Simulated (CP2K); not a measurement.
# GFN1-xTB run of Cu2 (SMILES [Cu][Cu])

Aim: the vertical electron affinity of Cu2 at GFN1-xTB, from 2 runs. 

The calculation is run with CP2K 2026.2.

2 further runs of the same task are left out: 1 that didn't finish, 1 set aside as unsound or not needed.

## (1) The structure to begin with

Cu2: 2 atoms, total charge 0, spin state singlet. As SMILES, `[Cu][Cu]`. Geometry: the measured bond length.

Bond lengths: Cu1–Cu2 2.220 Å.

## (2) The energy at GFN1-xTB

The input, molecule.xyz:

```xyz
2

Cu     0.000000     0.000000     0.000000
Cu     0.000000     0.000000     2.219700
```

The input, gas.inp:

```
&GLOBAL
    PROJECT_NAME gas
    RUN_TYPE ENERGY
    PRINT_LEVEL MEDIUM
&END

&FORCE_EVAL
    METHOD QUICKSTEP
    &DFT
        &QS
            METHOD XTB
            EPS_DEFAULT 1.0E-10
            &XTB
                GFN_TYPE TBLITE
                &TBLITE
                    METHOD GFN1
                &END
                CHECK_ATOMIC_CHARGES F
            &END
        &END
        ! cluster boundary conditions
        &POISSON
            PERIODIC NONE
            POISSON_SOLVER ANALYTIC
        &END
        &SCF
            SCF_GUESS ATOMIC
            EPS_SCF 1.0E-07
            MAX_SCF 150
            ADDED_MOS 8
            &DIAGONALIZATION
                ALGORITHM STANDARD
            &END
            &MIXING
                METHOD DIRECT_P_MIXING
                ALPHA 0.4
            &END
            &SMEAR ON
                METHOD FERMI_DIRAC
                ELECTRONIC_TEMPERATURE [K] 300
            &END
        &END
        ! extra output
        &PRINT
            &MOMENTS
                PERIODIC F
                REFERENCE COM
                MAX_MOMENT 1
            &END
            &MO ON
                ENERGIES T
                OCCUPATION_NUMBERS T
                NDIGITS 6
                &EACH
                    QS_SCF 0
                &END
                ADD_LAST NUMERIC
            &END
            &HIRSHFELD OFF
            &END
        &END
    &END
    ! atoms, cell and kinds
    &SUBSYS
        ! box in angstrom
        &CELL
            ABC 8 8 10.2
            PERIODIC NONE
        &END
        &TOPOLOGY
            COORD_FILE_NAME molecule.xyz
            COORD_FILE_FORMAT XYZ
            &CENTER_COORDINATES
            &END
        &END
    &END
&END
```

Command:

```sh
$ OMP_NUM_THREADS=1 cp2k.psmp gas.inp > gas.out
```

Standard output:

```text
CP2K| version string:                                       CP2K version 2026.2
[...]
 GLOBAL| Method name                                                        CP2K
[...]
 GLOBAL| Run type                                                         ENERGY
[...]
                             - Atoms:                                          2
[...]
                             - Spherical basis functions:                     18
[...]
 Number of electrons:                                                         22
[...]
  *** SCF run converged in     4 steps ***
[...]
  Fermi energy:                                                -0.29580976788991
[...]
 TB_DIPOLE| Moment [Debye]          0.00000000       0.00000000       0.00000000
 TB_DIPOLE| Derivative [a.u.]       0.00000000       0.00000000       0.00000000
[...]
 ENERGY| Total FORCE_EVAL ( QS ) energy [hartree]             -8.981597828655138
[...]
```

Wall time 0.22 s (1 thread of Arm Neoverse V2, shared host).

## (3) The doublet anion, same level

molecule.xyz is that of step 2.

The input, mol.inp:

```
&GLOBAL
 PROJECT_NAME mol
 RUN_TYPE ENERGY
 PRINT_LEVEL MEDIUM
&END GLOBAL
&FORCE_EVAL
 METHOD QS
 &DFT
  CHARGE -1
  MULTIPLICITY 2
  UKS T
  &QS
   METHOD XTB
   EPS_DEFAULT 1.0E-10
   &XTB
    GFN_TYPE TBLITE
    &TBLITE
     METHOD GFN1
    &END TBLITE
    CHECK_ATOMIC_CHARGES F
   &END XTB
  &END QS
  &POISSON
   PERIODIC NONE
   POISSON_SOLVER ANALYTIC
  &END POISSON
  &SCF
   SCF_GUESS ATOMIC
   EPS_SCF 1.0E-07
   MAX_SCF 150
   ADDED_MOS 2
   &DIAGONALIZATION
    ALGORITHM STANDARD
   &END DIAGONALIZATION
   &MIXING
    METHOD DIRECT_P_MIXING
    ALPHA 0.4
   &END MIXING
   &SMEAR ON
    METHOD FERMI_DIRAC
    ELECTRONIC_TEMPERATURE [K] 300
   &END SMEAR
  &END SCF
  &PRINT
   &MOMENTS
    PERIODIC F
    REFERENCE COM
    MAX_MOMENT 1
   &END MOMENTS
   &MO ON
    ENERGIES T
    OCCUPATION_NUMBERS T
    NDIGITS 6
    &EACH
     QS_SCF 0
    &END EACH
    ADD_LAST NUMERIC
   &END MO
   &HIRSHFELD OFF
   &END HIRSHFELD
  &END PRINT
 &END DFT
 &SUBSYS
  &CELL
   ABC 8 8 10.2
   PERIODIC NONE
  &END CELL
  &TOPOLOGY
   COORD_FILE_NAME molecule.xyz
   COORD_FILE_FORMAT XYZ
   &CENTER_COORDINATES
   &END CENTER_COORDINATES
  &END TOPOLOGY
 &END SUBSYS
&END FORCE_EVAL
```

Command:

```sh
$ OMP_NUM_THREADS=1 cp2k.psmp -i mol.inp > mol.out 2>&1
```

Standard output:

```text
CP2K| version string:                                       CP2K version 2026.2
[...]
 GLOBAL| Method name                                                        CP2K
[...]
 GLOBAL| Run type                                                         ENERGY
[...]
                             - Atoms:                                          2
[...]
                             - Spherical basis functions:                     18
[...]
 Number of electrons:                                                         12
[...]
  *** SCF run converged in     8 steps ***
[...]
  Fermi energy:                                                -0.05705034175002
[...]
 TB_DIPOLE| Moment [Debye]          0.00000000       0.00000000      -0.00000000
 TB_DIPOLE| Derivative [a.u.]       0.00000000       0.00000000       0.00000000
[...]
 ENERGY| Total FORCE_EVAL ( QS ) energy [hartree]             -9.147533394196032
[...]
```

Wall time 0.22 s (1 thread of Arm Neoverse V2, shared host).

## (4) Results

At GFN1-xTB:

```
                                              quantity        value
                             singlet Cu2: total energy  -8.98160 Eh
singlet Cu2: dipole moment (from atomic charges alone)       0.00 D
                              singlet Cu2: HOMO energy    -10.11 eV
                              singlet Cu2: LUMO energy     -7.15 eV
                            singlet Cu2: HOMO–LUMO gap      2.95 eV
                           doublet anion: total energy  -9.14753 Eh
     doublet anion: HOMO energy (highest over α and β)     -1.66 eV
      doublet anion: LUMO energy (lowest over α and β)     -1.45 eV
     vertical electron affinity (to the doublet anion)     4.515 eV
```

What this shows: At fixed nuclei the extra electron is bound by 4.52 eV (436 kJ/mol). A minimal valence basis can't be trusted even for the sign of an electron affinity. No empirical shift is applied, and without it xTB methods put this difference several eV too high.
